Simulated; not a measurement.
# TbBr: from a guess to a relaxed structure, part 2 of 4

The task: take a trial cell of TbBr to zero force and stress.

DFT PBE, scalar-relativistic, plane waves, PAW; 4f electrons in the core of a trivalent norm-conserving potential. Earlier steps stand in the parts before.

### Step 3. Rough relaxation on the coarse mesh

input.yaml

```yaml
crystal:
  lattice:
    - [2.20599516, -5.99099154, 0.0]
    - [2.20599516, 5.99099154, 0.0]
    - [0.0, 0.0, 4.42017953]
  atoms:
    - { symbol: Tb, position: [0.38, 0.62, 0.25] }
    - { symbol: Tb, position: [0.62, 0.38, 0.75] }
    - { symbol: Br, position: [0.14399999, 0.85600001, 0.25] }
    - { symbol: Br, position: [0.85600001, 0.14399999, 0.75] }
basis:
  ecutwfc: 690
kpoints:
  mp_grid: { grid: [4, 4, 4] }
hamiltonian:
  xc: pbe
  pseudopotentials:
    kind: paw
    paw: { Tb: "pseudopotentials/pbe/nc/lanthanide_3plus/Tb.nc.paw" }
scf:
  occupations: { method: gaussian, width: 0.1 }
  lower_state_search: "off"
output:
  forces: true
  stress: true
  eigenvalues: true
relax:
  adjacent_minimum: "off"
  f_tol: 0.04
  max_steps: 70
  cell: { stress_tol: 0.4 }
```

Launch:

```bash
$ dft run input.yaml --threads 1 --pin off --max-ram 2560MiB --backend cpu --events-out ev --progress --plain --runs-dir out
```

The program printed:

```text
Warning: RAYON_NUM_THREADS=1 ignored (pool sized by the plan → 1); use --threads N
Tb: read from a norm-conserving record beside PAW files; such a site has no one-centre terms, and under a hybrid no exact exchange with its core (scaled_semilocal), whatever hamiltonian.pseudopotentials.frozen_core_exchange says
Engine: dft, x86_64-unknown-linux-gnu
Pseudopotentials: kind: paw
Pseudopotential: Tb, nc, valence charge 11, recommended cutoff 680.284656 eV (normal), <dir>
Pseudopotential: Br, paw, valence charge 7, recommended cutoff 420 eV (normal), Br.paw
Functional definition: PBE
  parameter kappa = 0.804
  parameter beta = 0.06672455060314922
  exchange = pbe_x(kappa = kappa, mu = beta*pi^2/3)
  correlation = pbe_c(beta = beta)
Crystal: 4 atoms, lattice volume = 116.835 Å³
Basis set: ecut = 690 eV, 4839 PW (Γ), exchange–correlation on 120×120×80 points (8 copies of the dense FFT grid, shifted against one another)
Bands: 22, of which v1, the nominal top of the filled ones, is band 18 counted from 1 (17 counted from 0)
Symmetry: 8 space group operations
Space group: Cmcm (ITA 63), of the structure as read, at distance tolerance 4.9e-5 Å
k-points: 21 of 64
Non-local potential: Tb, projectors of the file, l = 0: 2, l = 1: 2, l = 2: 2, l = 3: 1
Non-local potential: Br, projectors of the file, l = 0: 2, l = 1: 2, l = 2: 2
PAW form: soft (Blöchl's): semilocal exchange-correlation on the pseudo side does not see the compensation charge
PAW one-centre angular grid: Br, 110 points (default); XC on 64 Gauss nodes
Initial density: superposition of atomic densities (chi_scale 0.1, normalization cell)
Initial wavefunctions: pseudopotential atomic-orbital guess
Functional: x = pbe(κ = 0.804, μ = 0.2195149727645171), c = pbe(β = 0.06672455060314922)
SCF iter   1: F=—  HF=-7890.167047 eV  |F-HF|=—  |Δ(HF+E_count)|=         —  Δρ=2.12e-2  dr2=1.11e0  ethr=3.10e-3  ⟨swp⟩=7.1  Hψ=2120  notcnv=0
preconditioner: auto → Kerker (q_TF=auto, 2.242 Å⁻¹)  [metal: Δε(μ)=0.031 eV  Ē_g=5.611 eV  σ=0.100 eV  W_gap=0.17  n_scr=26 (ndim 8)  ℏωp=13.7 eV  f_vac=0.000  D(μ)=2.47/eV (n_scr^D=12)]
SCF iter   2: F=—  HF=-7890.033498 eV  |F-HF|=—  |Δ(HF+E_count)|=   1.34e-1  Δρ=1.34e-2  dr2=4.94e-1  ethr=3.09e-3  ⟨swp⟩=1.2  Hψ=635  notcnv=0
SCF iter   3: F=—  HF=-7889.935187 eV  |F-HF|=—  |Δ(HF+E_count)|=   9.83e-2  Δρ=2.53e-3  dr2=7.42e-3  ethr=1.37e-3  ⟨swp⟩=3.0  Hψ=828  notcnv=0  defer=2
SCF iter   4: F=—  HF=-7889.935416 eV  |F-HF|=—  |Δ(HF+E_count)|=   2.29e-4  Δρ=7.59e-4  dr2=1.45e-3  ethr=2.06e-5  ⟨swp⟩=3.6  Hψ=1092  notcnv=0  defer=2
SCF iter   5: F=—  HF=-7889.935307 eV  |F-HF|=—  |Δ(HF+E_count)|=   1.09e-4  Δρ=2.36e-4  dr2=1.81e-4  ethr=4.04e-6  ⟨swp⟩=2.2  Hψ=635  notcnv=0  defer=2
SCF iter   6: F=—  HF=-7889.935292 eV  |F-HF|=—  |Δ(HF+E_count)|=   1.59e-5  Δρ=6.16e-5  dr2=9.84e-6  ethr=5.03e-7  ⟨swp⟩=2.1  Hψ=658  notcnv=0  defer=2
SCF iter   7: F=—  HF=-7889.935343 eV  |F-HF|=—  |Δ(HF+E_count)|=   5.11e-5  Δρ=1.50e-5  dr2=3.92e-7  ethr=2.73e-8  ⟨swp⟩=3.1  Hψ=868  notcnv=0  defer=2
SCF iter   8: F=-7889.935343 eV  HF=-7889.935343 eV  |F-HF|=7.48e-9  |Δ(HF+E_count)|=   5.03e-9  Δρ=3.42e-6  dr2=2.47e-8  ethr=2.78e-10  ⟨swp⟩=8.9  Hψ=2566  notcnv=0
SCF 1 converged in 8 iterations: F = -7889.935343 eV  dr2 = 2.47e-8
relax step   1: F+E_penalty+E_count = -7889.93534264 eV  Δ(F+E_penalty+E_count) = +0.000e0 eV  max|allowed force component| = 5.180e-1 eV/Å  Δτ_max = 0.0000 Å  P = -1.741 GPa  Ω = 116.835 Å³  (8 SCF iters, dr2 threshold 1.00e-7 eV, accepted)
Crystal: 4 atoms, lattice volume = 112.592 Å³
Basis set: ecut = 690 eV, 4631 PW (Γ), exchange–correlation on 120×120×80 points (8 copies of the dense FFT grid, shifted against one another)
Initial density: handed on by an earlier stage of this run
Initial wavefunctions: those handed on with the density
iter 1 solved again at ethr=1.60e-4 eV; its pass at ethr=3.10e-3 eV (dr2=5.75e-2 eV) is discarded
SCF iter   1: F=—  HF=-7890.302614 eV  |F-HF|=—  |Δ(HF+E_count)|=         —  Δρ=5.56e-3  dr2=6.04e-2  ethr=1.60e-4  ⟨swp⟩=2.5  Hψ=3685  notcnv=0
preconditioner: auto → Kerker (q_TF=auto, 2.256 Å⁻¹)  [metal: Δε(μ)=0.015 eV  Ē_g=5.898 eV  σ=0.100 eV  W_gap=0.09  n_scr=26 (ndim 8)  ℏωp=14.0 eV  f_vac=0.000  D(μ)=3.61/eV (n_scr^D=26)]
SCF iter   2: F=—  HF=-7890.295837 eV  |F-HF|=—  |Δ(HF+E_count)|=   6.78e-3  Δρ=3.34e-3  dr2=2.68e-2  ethr=1.60e-4  ⟨swp⟩=1.5  Hψ=477  notcnv=0
SCF iter   3: F=—  HF=-7890.291108 eV  |F-HF|=—  |Δ(HF+E_count)|=   4.73e-3  Δρ=5.43e-4  dr2=5.37e-4  ethr=7.45e-5  ⟨swp⟩=2.5  Hψ=666  notcnv=0
SCF iter   4: F=—  HF=-7890.291036 eV  |F-HF|=—  |Δ(HF+E_count)|=   7.27e-5  Δρ=1.39e-4  dr2=7.95e-5  ethr=1.49e-6  ⟨swp⟩=3.3  Hψ=876  notcnv=0
SCF iter   5: F=—  HF=-7890.291077 eV  |F-HF|=—  |Δ(HF+E_count)|=   4.18e-5  Δρ=5.32e-5  dr2=4.61e-6  ethr=2.21e-7  ⟨swp⟩=2.9  Hψ=693  notcnv=0
SCF iter   6: F=—  HF=-7890.291077 eV  |F-HF|=—  |Δ(HF+E_count)|=   2.75e-7  Δρ=1.39e-5  dr2=4.63e-7  ethr=1.28e-8  ⟨swp⟩=2.7  Hψ=738  notcnv=0
SCF iter   7: F=-7890.291077 eV  HF=-7890.291077 eV  |F-HF|=3.90e-9  |Δ(HF+E_count)|=   1.16e-8  Δρ=3.61e-6  dr2=1.91e-8  ethr=1.11e-9  ⟨swp⟩=9.7  Hψ=2626  notcnv=0
SCF 2 converged in 7 iterations: F = -7890.291077 eV  dr2 = 1.91e-8
relax step   2: F+E_penalty+E_count = -7890.29107709 eV  Δ(F+E_penalty+E_count) = -3.557e-1 eV  max|allowed force component| = 2.247e-1 eV/Å  Δτ_max = 0.1106 Å  P = -2.116 GPa  Ω = 112.592 Å³  energy of the carried Pulay correction = +1.140e-4 eV  (7 SCF iters, dr2 threshold 4.00e-7 eV, accepted)
Crystal: 4 atoms, lattice volume = 107.164 Å³
Basis set: ecut = 690 eV, 4423 PW (Γ), exchange–correlation on 120×120×80 points (8 copies of the dense FFT grid, shifted against one another)
iter 1 solved again at ethr=1.53e-4 eV; its pass at ethr=3.10e-3 eV (dr2=5.52e-2 eV) is discarded
SCF iter   1: F=—  HF=-7890.543700 eV  |F-HF|=—  |Δ(HF+E_count)|=         —  Δρ=4.48e-3  dr2=5.55e-2  ethr=1.53e-4  ⟨swp⟩=2.0  Hψ=3640  notcnv=0
preconditioner: auto → Kerker (q_TF=auto, 2.275 Å⁻¹)  [metal: Δε(μ)=0.084 eV  Ē_g=6.061 eV  σ=0.100 eV  W_gap=0.38  n_scr=26 (ndim 8)  ℏωp=14.3 eV  f_vac=0.000  D(μ)=2.83/eV (n_scr^D=18)]
SCF iter   2: F=—  HF=-7890.537008 eV  |F-HF|=—  |Δ(HF+E_count)|=   6.69e-3  Δρ=2.72e-3  dr2=2.62e-2  ethr=1.53e-4  ⟨swp⟩=1.4  Hψ=477  notcnv=0
SCF iter   3: F=—  HF=-7890.531502 eV  |F-HF|=—  |Δ(HF+E_count)|=   5.51e-3  Δρ=5.43e-4  dr2=4.58e-4  ethr=7.27e-5  ⟨swp⟩=2.5  Hψ=659  notcnv=0
SCF iter   4: F=—  HF=-7890.531509 eV  |F-HF|=—  |Δ(HF+E_count)|=   7.13e-6  Δρ=1.51e-4  dr2=7.79e-5  ethr=1.27e-6  ⟨swp⟩=3.2  Hψ=851  notcnv=0
SCF iter   5: F=—  HF=-7890.531549 eV  |F-HF|=—  |Δ(HF+E_count)|=   3.95e-5  Δρ=5.21e-5  dr2=5.29e-6  ethr=2.16e-7  ⟨swp⟩=2.8  Hψ=684  notcnv=0
SCF iter   6: F=-7890.531549 eV  HF=-7890.531549 eV  |F-HF|=2.97e-8  |Δ(HF+E_count)|=   2.50e-7  Δρ=1.34e-5  dr2=2.82e-7  ethr=1.11e-9  ⟨swp⟩=8.0  Hψ=3024  notcnv=0
the search or the solves at the SCF's close seem to have found levels that the self-consistency loop had missed (the run counts 1). By its estimate they hold under 1e-12 electrons; where the run keeps them, the occupations were computed again with them
SCF 3 converged in 6 iterations: F = -7890.531549 eV  dr2 = 2.82e-7
relax step   3: F+E_penalty+E_count = -7890.53154916 eV  Δ(F+E_penalty+E_count) = -2.405e-1 eV  max|allowed force component| = 2.078e-1 eV/Å  Δτ_max = 0.0650 Å  P = -0.797 GPa  Ω = 107.164 Å³  energy of the carried Pulay correction = +2.663e-4 eV  (6 SCF iters, dr2 threshold 4.00e-7 eV, accepted)
Crystal: 4 atoms, lattice volume = 106.277 Å³
Basis set: ecut = 690 eV, 4351 PW (Γ), exchange–correlation on 120×120×80 points (8 copies of the dense FFT grid, shifted against one another)
iter 1 solved again at ethr=3.62e-4 eV; its pass at ethr=3.10e-3 eV (dr2=1.30e-1 eV) is discarded
SCF iter   1: F=—  HF=-7890.758709 eV  |F-HF|=—  |Δ(HF+E_count)|=         —  Δρ=6.79e-3  dr2=1.30e-1  ethr=3.62e-4  ⟨swp⟩=1.9  Hψ=3609  notcnv=0
preconditioner: auto → Kerker (q_TF=auto, 2.278 Å⁻¹)  [metal: Δε(μ)=0.067 eV  Ē_g=6.081 eV  σ=0.100 eV  W_gap=0.36  n_scr=26 (ndim 8)  ℏωp=14.4 eV  f_vac=0.000  D(μ)=2.54/eV (n_scr^D=18)]
SCF iter   2: F=—  HF=-7890.743099 eV  |F-HF|=—  |Δ(HF+E_count)|=   1.56e-2  Δρ=4.15e-3  dr2=5.96e-2  ethr=3.62e-4  ⟨swp⟩=1.2  Hψ=467  notcnv=0
SCF iter   3: F=—  HF=-7890.730179 eV  |F-HF|=—  |Δ(HF+E_count)|=   1.29e-2  Δρ=5.93e-4  dr2=4.00e-4  ethr=1.65e-4  ⟨swp⟩=2.2  Hψ=650  notcnv=0
SCF iter   4: F=—  HF=-7890.730284 eV  |F-HF|=—  |Δ(HF+E_count)|=   1.05e-4  Δρ=1.80e-4  dr2=9.13e-5  ethr=1.11e-6  ⟨swp⟩=3.5  Hψ=965  notcnv=0
SCF iter   5: F=—  HF=-7890.730274 eV  |F-HF|=—  |Δ(HF+E_count)|=   1.06e-5  Δρ=5.44e-5  dr2=5.99e-6  ethr=2.54e-7  ⟨swp⟩=2.6  Hψ=646  notcnv=0
SCF iter   6: F=—  HF=-7890.730274 eV  |F-HF|=—  |Δ(HF+E_count)|=   2.77e-7  Δρ=1.99e-5  dr2=6.24e-7  ethr=1.66e-8  ⟨swp⟩=3.0  Hψ=791  notcnv=0
SCF iter   7: F=-7890.730274 eV  HF=-7890.730274 eV  |F-HF|=2.67e-9  |Δ(HF+E_count)|=   6.35e-8  Δρ=4.36e-6  dr2=2.13e-8  ethr=1.11e-9  ⟨swp⟩=9.6  Hψ=2517  notcnv=0
SCF 4 converged in 7 iterations: F = -7890.730274 eV  dr2 = 2.13e-8
relax step   4: F+E_penalty+E_count = -7890.73027365 eV  Δ(F+E_penalty+E_count) = -1.987e-1 eV  max|allowed force component| = 6.583e-2 eV/Å  Δτ_max = 0.0995 Å  P = -0.503 GPa  Ω = 106.277 Å³  energy of the carried Pulay correction = +2.918e-4 eV  (7 SCF iters, dr2 threshold 4.00e-7 eV, accepted)
Crystal: 4 atoms, lattice volume = 104.015 Å³
Basis set: ecut = 690 eV, 4315 PW (Γ), exchange–correlation on 120×120×80 points (8 copies of the dense FFT grid, shifted against one another)
iter 1 solved again at ethr=9.67e-5 eV; its pass at ethr=3.10e-3 eV (dr2=3.48e-2 eV) is discarded
SCF iter   1: F=—  HF=-7890.770937 eV  |F-HF|=—  |Δ(HF+E_count)|=         —  Δρ=3.88e-3  dr2=3.57e-2  ethr=9.67e-5  ⟨swp⟩=2.5  Hψ=3677  notcnv=0
preconditioner: auto → Kerker (q_TF=auto, 2.286 Å⁻¹)  [metal: Δε(μ)=0.005 eV  Ē_g=6.040 eV  σ=0.100 eV  W_gap=0.03  n_scr=26 (ndim 8)  ℏωp=14.6 eV  f_vac=0.000  D(μ)=5.39/eV (n_scr^D=50)]
SCF iter   2: F=—  HF=-7890.767452 eV  |F-HF|=—  |Δ(HF+E_count)|=   3.49e-3  Δρ=2.29e-3  dr2=1.44e-2  ethr=9.67e-5  ⟨swp⟩=1.2  Hψ=468  notcnv=0
SCF iter   3: F=—  HF=-7890.765193 eV  |F-HF|=—  |Δ(HF+E_count)|=   2.26e-3  Δρ=2.78e-4  dr2=5.86e-5  ethr=4.00e-5  ⟨swp⟩=2.3  Hψ=621  notcnv=0
SCF iter   4: F=—  HF=-7890.765282 eV  |F-HF|=—  |Δ(HF+E_count)|=   8.81e-5  Δρ=6.62e-5  dr2=9.01e-6  ethr=1.63e-7  ⟨swp⟩=3.1  Hψ=896  notcnv=0
SCF iter   5: F=—  HF=-7890.765281 eV  |F-HF|=—  |Δ(HF+E_count)|=   5.77e-7  Δρ=1.76e-5  dr2=5.98e-7  ethr=2.50e-8  ⟨swp⟩=2.6  Hψ=777  notcnv=0
SCF iter   6: F=-7890.765281 eV  HF=-7890.765281 eV  |F-HF|=1.82e-8  |Δ(HF+E_count)|=   7.04e-8  Δρ=5.44e-6  dr2=7.11e-8  ethr=1.11e-9  ⟨swp⟩=8.8  Hψ=2396  notcnv=0
the search or the solves at the SCF's close seem to have found levels that the self-consistency loop had missed (the run counts 1). By its estimate they hold under 1e-12 electrons; where the run keeps them, the occupations were computed again with them
SCF 5 converged in 6 iterations: F = -7890.765281 eV  dr2 = 7.11e-8
relax step   5: F+E_penalty+E_count = -7890.76528099 eV  Δ(F+E_penalty+E_count) = -3.501e-2 eV  max|allowed force component| = 1.086e-1 eV/Å  Δτ_max = 0.0368 Å  P = +0.548 GPa  Ω = 104.015 Å³  energy of the carried Pulay correction = +3.580e-4 eV  (6 SCF iters, dr2 threshold 4.00e-7 eV, accepted)
Crystal: 4 atoms, lattice volume = 106.365 Å³
Basis set: ecut = 690 eV, 4379 PW (Γ), exchange–correlation on 120×120×80 points (8 copies of the dense FFT grid, shifted against one another)
iter 1 solved again at ethr=4.39e-5 eV; its pass at ethr=3.10e-3 eV (dr2=1.58e-2 eV) is discarded
SCF iter   1: F=—  HF=-7890.774019 eV  |F-HF|=—  |Δ(HF+E_count)|=         —  Δρ=1.98e-3  dr2=1.52e-2  ethr=4.39e-5  ⟨swp⟩=2.9  Hψ=3190  notcnv=0
preconditioner: auto → Kerker (q_TF=auto, 2.278 Å⁻¹)  [metal: Δε(μ)=0.026 eV  Ē_g=6.032 eV  σ=0.100 eV  W_gap=0.14  n_scr=26 (ndim 8)  ℏωp=14.4 eV  f_vac=0.000  D(μ)=5.36/eV (n_scr^D=50)]
SCF iter   2: F=—  HF=-7890.772195 eV  |F-HF|=—  |Δ(HF+E_count)|=   1.82e-3  Δρ=1.21e-3  dr2=6.81e-3  ethr=4.23e-5  ⟨swp⟩=1.1  Hψ=464  notcnv=0
SCF iter   3: F=—  HF=-7890.770803 eV  |F-HF|=—  |Δ(HF+E_count)|=   1.39e-3  Δρ=2.10e-4  dr2=4.62e-5  ethr=1.89e-5  ⟨swp⟩=2.4  Hψ=651  notcnv=0
SCF iter   4: F=—  HF=-7890.770872 eV  |F-HF|=—  |Δ(HF+E_count)|=   6.87e-5  Δρ=5.92e-5  dr2=5.99e-6  ethr=1.28e-7  ⟨swp⟩=3.0  Hψ=848  notcnv=0
SCF iter   5: F=—  HF=-7890.770872 eV  |F-HF|=—  |Δ(HF+E_count)|=   1.48e-7  Δρ=1.70e-5  dr2=5.70e-7  ethr=1.66e-8  ⟨swp⟩=2.8  Hψ=863  notcnv=0
SCF iter   6: F=-7890.770872 eV  HF=-7890.770872 eV  |F-HF|=2.01e-8  |Δ(HF+E_count)|=  2.18e-11  Δρ=5.62e-6  dr2=5.93e-8  ethr=1.11e-9  ⟨swp⟩=9.0  Hψ=2442  notcnv=0
SCF 6 converged in 6 iterations: F = -7890.770872 eV  dr2 = 5.93e-8
relax step   6: F+E_penalty+E_count = -7890.77087226 eV  Δ(F+E_penalty+E_count) = -5.591e-3 eV  max|allowed force component| = 1.976e-2 eV/Å  Δτ_max = 0.0326 Å  P = -0.276 GPa  Ω = 106.365 Å³  energy of the carried Pulay correction = +2.893e-4 eV  (6 SCF iters, dr2 threshold 4.00e-7 eV, accepted)
Crystal: 4 atoms, lattice volume = 105.453 Å³
Basis set: ecut = 690 eV, 4359 PW (Γ), exchange–correlation on 120×120×80 points (8 copies of the dense FFT grid, shifted against one another)
iter 1 solved again at ethr=1.20e-6 eV; its pass at ethr=3.10e-3 eV (dr2=4.30e-4 eV) is discarded
SCF iter   1: F=—  HF=-7890.772124 eV  |F-HF|=—  |Δ(HF+E_count)|=         —  Δρ=4.05e-4  dr2=4.55e-4  ethr=1.20e-6  ⟨swp⟩=3.2  Hψ=3289  notcnv=0
preconditioner: auto → Kerker (q_TF=auto, 2.281 Å⁻¹)  [metal: Δε(μ)=0.004 eV  Ē_g=5.998 eV  σ=0.100 eV  W_gap=0.02  n_scr=26 (ndim 8)  ℏωp=14.5 eV  f_vac=0.000  D(μ)=5.27/eV (n_scr^D=50)]
SCF iter   2: F=—  HF=-7890.772049 eV  |F-HF|=—  |Δ(HF+E_count)|=   7.53e-5  Δρ=2.35e-4  dr2=1.84e-4  ethr=1.20e-6  ⟨swp⟩=1.1  Hψ=465  notcnv=0
SCF iter   3: F=—  HF=-7890.772056 eV  |F-HF|=—  |Δ(HF+E_count)|=   7.64e-6  Δρ=6.01e-5  dr2=8.32e-6  ethr=5.11e-7  ⟨swp⟩=2.6  Hψ=649  notcnv=0
SCF iter   4: F=—  HF=-7890.772055 eV  |F-HF|=—  |Δ(HF+E_count)|=   7.12e-7  Δρ=1.72e-5  dr2=9.15e-7  ethr=2.31e-8  ⟨swp⟩=2.5  Hψ=668  notcnv=0
SCF iter   5: F=-7890.772055 eV  HF=-7890.772055 eV  |F-HF|=2.73e-8  |Δ(HF+E_count)|=   6.98e-8  Δρ=5.08e-6  dr2=5.29e-8  ethr=1.11e-9  ⟨swp⟩=9.0  Hψ=2515  notcnv=0
SCF 7 converged in 5 iterations: F = -7890.772055 eV  dr2 = 5.29e-8
relax step   7: F+E_penalty+E_count = -7890.77205538 eV  Δ(F+E_penalty+E_count) = -1.183e-3 eV  max|allowed force component| = 6.422e-3 eV/Å  Δτ_max = 0.0084 Å  P = +0.038 GPa  Ω = 105.453 Å³  energy of the carried Pulay correction = +3.158e-4 eV  (5 SCF iters, dr2 threshold 4.00e-7 eV, accepted)
Basis set: ecut = 690 eV, 4359 PW (Γ), exchange–correlation on 120×120×64 points (8 copies of the dense FFT grid, shifted against one another)
Initial wavefunctions: pseudopotential atomic-orbital guess (no wavefunctions were taken with the density)
iter 1 solved again at ethr=8.31e-7 eV; its pass at ethr=3.10e-3 eV (dr2=2.99e-4 eV) is discarded
SCF iter   1: F=—  HF=-7890.772963 eV  |F-HF|=—  |Δ(HF+E_count)|=         —  Δρ=1.14e-4  dr2=9.39e-7  ethr=8.31e-7  ⟨swp⟩=4.1  Hψ=3849  notcnv=0
preconditioner: auto → Kerker (q_TF=auto, 2.281 Å⁻¹)  [metal: Δε(μ)=0.008 eV  Ē_g=6.024 eV  σ=0.100 eV  W_gap=0.05  n_scr=26 (ndim 8)  ℏωp=14.5 eV  f_vac=0.000  D(μ)=5.27/eV (n_scr^D=50)]
SCF iter   2: F=—  HF=-7890.773020 eV  |F-HF|=—  |Δ(HF+E_count)|=   5.70e-5  Δρ=5.91e-5  dr2=2.52e-7  ethr=2.61e-9  ⟨swp⟩=3.3  Hψ=982  notcnv=0
SCF iter   3: F=-7890.773021 eV  HF=-7890.773021 eV  |F-HF|=7.66e-10  |Δ(HF+E_count)|=   1.30e-6  Δρ=1.82e-6  dr2=1.65e-9  ethr=7.11e-12  ⟨swp⟩=7.2  Hψ=2924  notcnv=0
SCF 8 converged in 3 iterations: F = -7890.773021 eV  dr2 = 1.65e-9
relax step   8: F+E_penalty+E_count = -7890.77302087 eV  Δ(F+E_penalty+E_count) = -9.655e-4 eV  max|allowed force component| = 6.633e-3 eV/Å  Δτ_max = 0.0000 Å  P = +0.065 GPa  Ω = 105.453 Å³  stress off target by 1.05e-1 GPa  SCF on the basis re-selected at this cell (its energy is not comparable with the rows above)  (3 SCF iters)
basis re-selected at this cell: Δ(F+E_penalty+E_count) = -9.655e-4 eV, ΔP = +0.027 GPa vs the last step (what re-selecting the basis moved, of the pressure what is left beyond the Pulay correction that the steps carried, after the strain that the cell walked since its last selection, with what the two solves' SCF thresholds leave and, on support functions, any second-order correction that the steps lacked; it is no measure of the basis error at this ecutwfc). The dense FFT grid was sized anew with the basis: this SCF ran on 60×60×32 points, the steps before it on 60×60×40, so part of this shift can come from that change (see relax.cell in the input reference). This SCF's stress stands 1.05e-1 GPa from its target on what of the cell is left free (relax.cell.stress_tol is 4.00e-1 GPa) and its largest allowed force component is 6.63e-3 eV/Å (relax.f_tol is 4.00e-2 eV/Å): within both
SCF converged after 3 iterations
Free energy (F): -7890.773021 eV
Harris-Foulkes:  -7890.773021 eV  (|F-HF|=7.66e-10)
Internal energy: -7890.746650 eV  (E = F + TS)
E sigma→0 (E₀):  -7890.759835 eV
Entropy (-TS):   -0.026371 eV (-6.593 meV/atom)
Fermi energy:    10.860301 eV
--- Per-component energies (eV) ---
  E_band       = -225.921178
  E_kinetic    = 832.351000
  E_local      = -1443.323698  (includes V_loc(G=0)·N_el)
  E_nonlocal   = 203.473854
  E_hartree    = 404.666434
  E_xc         = -1117.096167
  E_vxc        = -604.200095  (∫ρ·V_xc dr)
  E_paw        = -4493.709803  (= ΣΔE_a)
  E_vpaw       = -23.555085  (= ΣTr[D̂ρ^β])
  E_aug_tail   = -0.000000  (compensation charges beyond the density's cutoff)
  E_ewald      = -2277.108269
  E_smearing   = -0.026371  (= −TS)
  E_closure    = 0.000000  (closes the sum)
  Σ components = -7890.773021   (vs F -7890.773021, Δ=0.00e0)
--- Forces (eV/Å), atoms counted from 1 ---
  atom   1  Tb     0.00000000     0.00663316     0.00000000
  atom   2  Tb     0.00000000    -0.00663316     0.00000000
  atom   3  Br     0.00000000     0.00252421     0.00000000
  atom   4  Br     0.00000000    -0.00252421     0.00000000
  max |Σ_I F_I| component: 8.67e-19 eV/Å
--- Stress (GPa, compression-positive) ---
        0.104967       0.000000       0.000000
        0.000000       0.036054       0.000000
        0.000000       0.000000       0.053540
  P = ⅓ Tr σ = 0.0649 GPa (0.649 kbar)
--- Band table (eV; the first three rows and the last of 21) ---
  k-point 0: bands = ["-35.9542", "-35.9390", "-12.8764", "-12.7897", "-12.7412", "-12.5572", "-12.4922", "-12.4376", "-7.2372", "-6.8202", "3.9501", "4.8674", "5.1379", "5.8908", "6.1507", "6.5311", "8.7015", "8.9745", "10.8524", "10.9258", "11.7983", "12.4063"]
  k-point 1: bands = ["-35.9414", "-35.9307", "-12.8306", "-12.7688", "-12.7267", "-12.7266", "-12.6433", "-12.5458", "-6.9210", "-6.6182", "4.2950", "4.3845", "4.4647", "4.6225", "4.6522", "5.8255", "9.8448", "10.6882", "11.3684", "11.4379", "11.9180", "12.6102"]
  k-point 2: bands = ["-35.9254", "-35.9254", "-12.9227", "-12.9227", "-12.7660", "-12.7660", "-12.5912", "-12.5912", "-6.4984", "-6.4984", "3.3059", "3.3059", "4.1334", "4.1334", "5.1260", "5.1260", "10.8409", "10.8409", "12.5187", "12.5187", "12.6968", "12.6968"]
  k-point 20: bands = ["-35.9254", "-35.9254", "-12.9423", "-12.9423", "-12.7661", "-12.7661", "-12.5723", "-12.5723", "-6.4817", "-6.4817", "3.0898", "3.0898", "4.1613", "4.1613", "5.2869", "5.2869", "11.1462", "11.1462", "12.0581", "12.0581", "12.2502", "12.2502"]
--- Relaxed structure (7 steps of the walk, 7 accepted, 1 SCFs on fresh bases) ---
  F+E_penalty+E_count = -7890.77302087 eV   max|allowed force component| = 6.633e-3 eV/Å   (the final SCF, on the basis selected at the relaxed cell)
  cell:  # Å, volume = 105.4528 Å³
    - [2.3500432581295523, -6.287913969307342, 0.0]
    - [2.3500432581295523, 6.287913969307342, 0.0]
    - [0.0, 0.0, 3.568171610290782]
  atoms:
    - { symbol: Tb, position: [0.3537763305222559, 0.6462236694777441, 0.24999999999999997] }
    - { symbol: Tb, position: [0.6462236694777441, 0.3537763305222559, 0.7499999999999999] }
    - { symbol: Br, position: [0.12192923455132748, 0.8780707654486726, 0.24999999999999997] }
    - { symbol: Br, position: [0.8780707654486726, 0.12192923455132748, 0.7499999999999999] }
```

It took 2.4 min on 1 thread of AMD EPYC (Zen 3), shared host; peak memory 0.5 GiB.

Relaxation path:

```
step  E - E(step 1) (eV/cell)  largest force component (eV/Å)  pressure (GPa)  volume (Å³)
   1                   0.0000                          0.5180           -1.74       116.84
   2                  -0.3557                          0.2247           -2.12       112.59
   3                  -0.5962                          0.2078           -0.80       107.16
   4                  -0.7949                          0.0658           -0.50       106.28
   5                  -0.8299                          0.1086            0.55       104.02
   6                  -0.8355                          0.0198           -0.28       106.37
   7                  -0.8367                          0.0064            0.04       105.45
   8                  -0.8377                          0.0066            0.06       105.45
```

Step 1 is the start. Step 8 repeats the geometry before it on a plane-wave basis chosen anew for that cell, so its energy need not be comparable with the rows above.

Lengths and angles in the start's conventional setting:

|  | before | after | change |
| --- | --- | --- | --- |
| a (Å) | 4.412 | 4.700 | +6.5 % |
| b (Å) | 11.982 | 12.576 | +5.0 % |
| c (Å) | 4.420 | 3.568 | -19.3 % |
| volume (Å³/atom) | 29.21 | 26.36 | -9.7 % |
| shortest distance (Å) | 2.828 | 2.916 | +3.1 % |
| space group (0.01 Å) | Cmcm | Cmcm | same |

The run keeps the 8 symmetry operations of the start, so it could not have lowered the symmetry.

(Continued in part 3 of 4.)
